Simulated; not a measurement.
Debugging an atomisation energy of CH₇BGe, SMILES B[CH2][GeH3] (unnamed code through its Python package).

Script `ch7bge.py`:
```python
"""Atomisation energy of CH7BGe at the given geometry."""

from collections import Counter

import dft


def total_energy(molecule, charge=0, unpaired=0):
    calc = (
        molecule.calculation()
        .basis(gaussian="def2-TZVP")
        .correlation("ccsd_t")
    )
    if charge:
        calc = calc.charge(charge)
    if unpaired:
        calc = calc.spin("collinear", total=unpaired)
    report = calc.report
    if report["published_state_doubts"]:
        print("  doubts:", report["published_state_doubts"])
    return report["free_energy_ev"]

GEOMETRY = """
B    -0.94380    0.02960   -1.22580
C     0.47170    0.07540   -0.63680
Ge    0.35540   -0.11620    1.28330
H    -1.61520   -0.85790   -1.09810
H    -1.38660    1.00310   -1.85760
H     0.97820    1.05110   -0.88660
H     1.08050   -0.76250   -1.06270
H    -0.27230   -1.43860    1.64270
H    -0.41190    1.07930    1.94250
H     1.82700   -0.11440    1.90200
"""

molecule = dft.Crystal.molecule()
for line in GEOMETRY.strip().splitlines():
    symbol, *xyz = line.split()
    molecule = molecule.atom(symbol, [float(v) for v in xyz])

# Hund ground states
unpaired = {"B": 1, "C": 2, "Ge": 2, "H": 1}
counts = Counter(site.symbol for site in molecule.cartesian_sites)
atom_energy = {s: total_energy(dft.Crystal.molecule().atom(s, (0, 0, 0)), 0, unpaired[s]) for s in counts}
whole = total_energy(molecule, 0, 0)
for s, e in atom_energy.items():
    print(f"{s:2s} x{counts[s]}  {e:14.5f} eV")
print(f"CH7BGe: {whole:.5f} eV")
split = sum(counts[s] * e for s, e in atom_energy.items()) - whole
print(f"atomisation energy (no zero-point term): {split:.3f} eV, {split / sum(counts.values()):.3f} eV an atom")
```

Running `python ch7bge.py` prints:
```text
Traceback (most recent call last):
  File "ch7bge.py", line 44, in <module>
    atom_energy = {s: total_energy(dft.Crystal.molecule().atom(s, (0, 0, 0)), 0, unpaired[s]) for s in counts}
                      ~~~~~~~~~~~~^^^^^^^^^^^^^^^^^^^^^^^^^^^^^^^^^^^^^^^^^^^^^^^^^^^^^^^^^^^^^^
  File "ch7bge.py", line 18, in total_energy
    report = calc.report
             ^^^^^^^^^^^
AttributeError: 'Calculation' object has no attribute 'report'
```

What is wrong, and how is it mended?

The fault: the calculation is never run. The correction:

```diff
--- before
+++ after
@@ -17,3 +17,3 @@
         calc = calc.spin("collinear", total=unpaired)
-    report = calc.report
+    report = calc.run(threads=1).report
     if report["published_state_doubts"]:
```

With that change:

```console
$ python ch7bge.py
B  x1      -669.34313 eV
C  x1     -1028.07419 eV
Ge x1    -56477.67202 eV
H  x7       -13.60052 eV
CH7BGe: -58302.44068 eV
atomisation energy (no zero-point term): 32.148 eV, 3.215 eV an atom
```

What to keep in mind:
- Total energies depend on the basis set; only differences at equal settings carry meaning.
- The geometry is a force-field or estimated start, not a minimum of this method, and the basis set is short of its limit. All parts are taken at fixed geometry, without zero-point energy.
- Hardware and time: 78 s on 1 thread of AMD EPYC 7R43 64-Core Processor (Zen 3) (shared host), peak memory 1.2 GiB.

(Lines on the test bed's own set-up are left out of the output.)
